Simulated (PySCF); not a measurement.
# wB97X-V/STO-6G run of NBrO (nitrosyl bromide)

What is the energy change on altering one bond length of NBrO (nitrosyl bromide) at wB97X-V/STO-6G? Input form: a Python script.

Program for the calculation: PySCF 2.14.0.

12 further runs of the same task are left out: 5 that didn't finish, 7 set aside as unsound or not needed.

### Step 1. The structure to begin with

NBrO: 3 atoms, total charge 0, spin state singlet. SMILES: `O=NBr`. Geometry: relaxed at GFN2-xTB.

Bond lengths: O1–N2 1.157 Å, N2–Br3 1.983 Å. Angles: O1–N2–Br3 116.9°.

### Step 2. The energy at wB97X-V/STO-6G

The input, input.py:

```python
from pyscf import gto, dft

mol = gto.M(
    atom='''
O      0.940720    -0.638530     0.448830
N     -0.074760    -0.582070    -0.103500
Br    -0.865960     1.220600    -0.345330
''',
    basis='sto-6g',
    verbose=3,
    max_memory=1860,
)

calc0 = dft.RKS(mol, xc='wb97x-v')
calc0.nlcgrids.level = 1
calc0.conv_tol = 1e-10
calc0.grids.level = 5
calc0.kernel()
if not calc0.converged:
    calc0 = calc0.newton().run(calc0.mo_coeff, calc0.mo_occ)

etot = calc0.e_tot
print(f'total energy: {etot:.8f} hartree')
```

The run is started by

```
$ OMP_NUM_THREADS=1 python input.py
```

Log:

```text
converged SCF energy = -2690.21490499237
total energy: -2690.21490499 hartree
```

It took 25 s on 1 thread of AMD EPYC 7R43 (Zen 3), shared host; peak memory 0.23 GiB.

### Step 3. The distorted shape

The input, job.py:

```python
from pyscf import gto, dft

molecule = gto.Mole()
molecule.atom = '''
O      1.573672    -2.080647     0.642291
N      0.558192    -2.024187     0.089961
Br    -0.865960     1.220600    -0.345330
'''
molecule.verbose = 3
molecule.max_memory = 1860
molecule.basis = 'sto-6g'
molecule.build()

mf = dft.RKS(molecule)
mf.xc = 'wb97x-v'
mf.conv_tol = 1e-10
mf.grids.level = 5
mf.nlcgrids.level = 1
mf.kernel()
if not mf.converged:
    mf = mf.newton().run(mf.mo_coeff, mf.mo_occ)

e_tot = mf.e_tot
print('E = %.10f Eh' % e_tot)
```

The run is started by

```
$ OMP_NUM_THREADS=1 python job.py
```

Log:

```text
SCF not converged.
SCF energy = -2690.06804710755

WARN: NLC contribution in gen_response is NOT included

WARN: NLC contribution in gen_response is NOT included

WARN: NLC contribution in gen_response is NOT included

WARN: NLC contribution in gen_response is NOT included

WARN: NLC contribution in gen_response is NOT included

WARN: NLC contribution in gen_response is NOT included

WARN: NLC contribution in gen_response is NOT included

converged SCF energy = -2690.07918201919
E = -2690.0791820192 Eh
```

Wall time 2.5 min (1 thread of AMD EPYC 7R43 (Zen 3), shared host); peak memory 0.27 GiB.

### Step 4. Outcome

Level: wB97X-V/STO-6G.

```
                                                          quantity           value
                                         first shape: total energy  -2690.21490 Eh
                                        first shape: dipole moment          1.06 D
                                          first shape: HOMO energy        -7.39 eV
                                          first shape: LUMO energy         1.89 eV
                                        first shape: HOMO–LUMO gap         9.28 eV
                                     distorted shape: total energy  -2690.07918 Eh
                                    distorted shape: dipole moment          4.87 D
                                      distorted shape: HOMO energy        -5.37 eV
                                      distorted shape: LUMO energy        -1.11 eV
                                    distorted shape: HOMO–LUMO gap         4.27 eV
energy change with the N2–Br3 bond stretched from 1.983 to 3.570 Å        3.693 eV
```

What this shows: With the N2–Br3 bond stretched from 1.983 to 3.570 Å the energy rises by 3.69 eV (356 kJ/mol). The first shape isn't relaxed at this level, so the change isn't measured from a minimum. A restricted reference can't describe the breaking bond well at this length. The minimal basis adds a large error of its own.
